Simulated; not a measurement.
# NbRu2: a trial structure relaxed, part 2 of 2

Where does NbRu2 go from the start given, TbCd2 type (P6/mmm, No. 191)?

DFT PBE, scalar-relativistic, plane waves, PAW.

## Step 4: Full relaxation

Contents of input.yaml:

```yaml
crystal:
  lattice:
    - [4.3637046429, 0.0, 0.0]
    - [-2.1818523214, 3.7790790754, 0.0]
    - [0.0, 0.0, 2.806676717]
  atoms:
    - { symbol: Nb, position: [0.0, 0.0, 0.0] }
    - { symbol: Ru, position: [0.3333333333, 0.6666666667, 0.5] }
    - { symbol: Ru, position: [0.6666666667, 0.3333333333, 0.5] }
basis:
  ecutwfc: 420
kpoints:
  mp_grid: { grid: [12, 12, 16] }
hamiltonian:
  xc: pbe
scf:
  occupations: { method: gaussian, width: 0.1 }
output:
  forces: true
  stress: true
  eigenvalues: true
relax:
  adjacent_minimum: "off"
  f_tol: 0.01
  max_steps: 80
  cell: { stress_tol: 0.05 }
```

On the command line:

```bash
$ dft run input.yaml --threads 1 --pin off --max-ram 2560MiB --backend cpu --events-out ev --progress --plain --runs-dir out
```

The log of the run, cut to the lines that bear on the results:

```text
Warning: RAYON_NUM_THREADS=1 ignored (pool sized by the plan → 1); use --threads N
[...]
Pseudopotentials: kind: paw
Pseudopotential: Nb, paw, valence charge 13, recommended cutoff 420 eV (normal), Nb.paw
Pseudopotential: Ru, paw, valence charge 16, recommended cutoff 420 eV (normal), Ru.paw
Functional definition: PBE
[...]
Crystal: 3 atoms, lattice volume = 46.284 Å³
Basis set: ecut = 420 eV, 915 PW (Γ), exchange–correlation on 60×60×40 points (8 copies of the dense FFT grid, shifted against one another)
Bands: 27, of which v1, the nominal top of the filled ones, is band 23 counted from 1 (22 counted from 0)
Symmetry: 24 space group operations
Space group: P6/mmm (ITA 191), of the structure as read, at distance tolerance 3.6e-5 Å
k-points: 171 of 2304
[...]
SCF iter   1: F=—  HF=-16309.612337 eV  |F-HF|=—  |Δ(HF+E_count)|=         —  Δρ=1.43e-2  dr2=1.08e-1  ethr=1.77e-3  ⟨swp⟩=4.7  Hψ=16443  notcnv=0
[...]
  atom   2  Ru     0.00000000    -0.00000000    -0.00000000
  atom   3  Ru    -0.00000000     0.00000000     0.00000000
[...]
--- Stress (GPa, compression-positive) ---
        0.010704       0.000000       0.000000
        0.000000       0.010704       0.000000
        0.000000       0.000000       0.009933
  P = ⅓ Tr σ = 0.0104 GPa (0.104 kbar)
--- Band table (eV; the first three rows and the last of 171) ---
[... band rows left out ...]
[...]
--- Relaxed structure (3 steps of the walk, 3 accepted, 2 SCFs on fresh bases) ---
  F+E_penalty+E_count = -16309.60623633 eV   max|allowed force component| = 1.812e-17 eV/Å   (the final SCF, on the basis selected at the relaxed cell)
  cell:  # Å, volume = 46.2798 Å³
    - [4.369473300405075, -2.8905588891541154e-11, 0.0]
    - [-2.1847366501775043, 3.7840748793230814, 0.0]
    - [0.0, 0.0, 2.79899563949459]
  atoms:
    - { symbol: Nb, position: [-2.6920144729005126e-35, -1.399600810493706e-35, 0.0] }
    - { symbol: Ru, position: [0.3333333333333333, 0.6666666666666665, 0.5000000000000001] }
    - { symbol: Ru, position: [0.6666666666666667, 0.3333333333333333, 0.5000000000000001] }
```

Run time: 2.1 min. Hardware: 1 thread of Intel Xeon at 2.50GHz (Skylake/Cascade Lake), shared host; peak memory 0.49 GiB.

The steps of the relaxation:

```
step  E - E(step 1) (eV/cell)  largest force component (eV/Å)  pressure (GPa)  volume (Å³)
   1                   0.0000                          0.0000            0.11        46.28
   2                  -0.0003                          0.0000           -0.02        46.28
   3                  -0.0003                          0.0000           -0.02        46.28
   4                  -0.0003                          0.0000            0.01        46.28
   5                  -0.0003                          0.0000            0.01        46.28
```

Step 1 is the start. Steps 3, 5 each repeat the geometry before them on a plane-wave basis chosen anew, so the energy can jump there without any move.

|  | before | after | change |
| --- | --- | --- | --- |
| a (Å) | 4.364 | 4.369 | +0.1 % |
| b (Å) | 4.364 | 4.369 | +0.1 % |
| c (Å) | 2.807 | 2.799 | -0.3 % |
| volume (Å³/atom) | 15.43 | 15.43 | 0.0 % |
| shortest distance (Å) | 2.519 | 2.523 | +0.1 % |
| space group (0.01 Å) | P6/mmm | P6/mmm | same |

The run keeps the 24 symmetry operations of the start, so it could not have lowered the symmetry.

## Step 5: Results

What follows sums up all 2 parts. Changes of volume or cell count from the first structure of part 1.

Formation energies count from the elements, computed with the same settings in runs not shown here.

```
                          quantity                                                                       value
                              cell  a = 4.369 Å, b = 4.369 Å, c = 2.799 Å, α = 90.00°, β = 90.00°, γ = 120.00°
                       space group                                                            P6/mmm (No. 191)
                            volume                                                               15.43 Å³/atom
                   gap on the mesh                                                                none (metal)
formation energy from the elements                                                              +0.022 eV/atom
```

In words: The space group stayed P6/mmm, and from the first guess the volume went from 12.90 to 15.43 Å³/atom. The formation energy of +0.02 eV/atom is positive, so the elements lie lower than this structure; another structure of the compound can lie lower.
